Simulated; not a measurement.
**C2H6AlGaO: energies of removing a hydrogen in Python**

Program: an electronic-structure code through its Python package. Level of theory: B3LYP/def2-TZVP. These are calculated values, not measurements.

## Step 1: The structure

Bond lengths: C1–C2 1.327 Å, C2–O3 1.404 Å, C1–H6 1.095 Å, C1–H7 1.094 Å, C2–H8 1.057 Å, Ga4–H9 1.365 Å, Ga4–H10 1.674 Å, Al5–H10 1.579 Å, Al5–H11 1.637 Å. Angles: C1–C2–O3 120.6°, C1–C2–H8 118.1°, O3–C2–H8 121.2°, C2–C1–H6 120.6°, C2–C1–H7 121.4°, H6–C1–H7 117.1°, H9–Ga4–H10 143.4°, Ga4–H10–Al5 145.2°, H10–Al5–H11 118.0°.

c2h6algao.xyz, read by the script:

```xyz
11

C    -0.14270    1.03060    0.98510
C    -1.02050    0.04180    1.09440
O    -1.39140   -0.71220   -0.03100
Ga   -0.03800    0.38440   -1.85470
Al    2.08020   -1.67390   -0.89790
H     0.07510    1.68040    1.83970
H     0.25140    1.33790    0.01220
H    -1.38890   -0.19350    2.05670
H    -1.38020    0.42330   -2.09970
H     1.28710   -0.63610   -1.78520
H     1.73340   -1.73980    0.70090
```

## Step 2: Script

File run_bde.py:

```python
"""Cost of removing each kind of hydrogen from C2H6AlGaO, fragments frozen."""

import dft as az


def single_point(molecule, charge=0, unpaired=0):
    calc = (
        molecule.calculation()
        .basis(gaussian="def2-TZVP")  # atom-centred Gaussian functions
        .functional("B3LYP")
    )
    if charge:
        calc = calc.charge(charge)
    if unpaired:
        calc = calc.spin("collinear", total=unpaired)
    return calc.run(threads=1, backend="cpu").report["free_energy_ev"]

def without(molecule, index):
    rest = az.Crystal.molecule()
    for i, site in enumerate(molecule.cartesian_sites):
        if i != index:
            rest = rest.atom(site.symbol, site.position_ang)
    return rest

mol = az.Crystal.molecule_from_extxyz("c2h6algao.xyz")

whole = single_point(mol, 0)
hydrogen = single_point(az.Crystal.molecule().atom("H", (0, 0, 0)), 0, 1)
print(f"E(molecule) = {whole:.5f} eV, E(H) = {hydrogen:.5f} eV")
for index in [6, 7, 8]:
    radical = single_point(without(mol, index), 0, 1)
    print(f"H{index}: homolysis {(radical + hydrogen - whole):.3f} eV")
    anion = single_point(without(mol, index), -1)
    print(f"H{index}: loss of a proton {(anion - whole):.3f} eV")
```

## Step 3: The input behind the calls

The package turns the script's settings into the engine's input (first run):

```yaml
crystal:
  periodic: [false, false, false]
  atoms:
    - { symbol: C, position_ang: [-0.1427, 1.0306, 0.9851] }
    - { symbol: C, position_ang: [-1.0205, 0.0418, 1.0944] }
    - { symbol: O, position_ang: [-1.3914, -0.7122, -0.031] }
    - { symbol: Ga, position_ang: [-0.038, 0.3844, -1.8547] }
    - { symbol: Al, position_ang: [2.0802, -1.6739, -0.8979] }
    - { symbol: H, position_ang: [0.0751, 1.6804, 1.8397] }
    - { symbol: H, position_ang: [0.2514, 1.3379, 0.0122] }
    - { symbol: H, position_ang: [-1.3889, -0.1935, 2.0567] }
    - { symbol: H, position_ang: [-1.3802, 0.4233, -2.0997] }
    - { symbol: H, position_ang: [1.2871, -0.6361, -1.7852] }
    - { symbol: H, position_ang: [1.7334, -1.7398, 0.7009] }
basis:
  gaussian:
    orbitals: def2-TZVP
hamiltonian:
  xc: b3lyp
```

## Step 4: Running it

Command:

```
$ python run_bde.py
```

What time and memory should one allow on 1 thread of Arm Neoverse V1, shared host?

About 5.3 min, with a peak of 1.1 GiB.
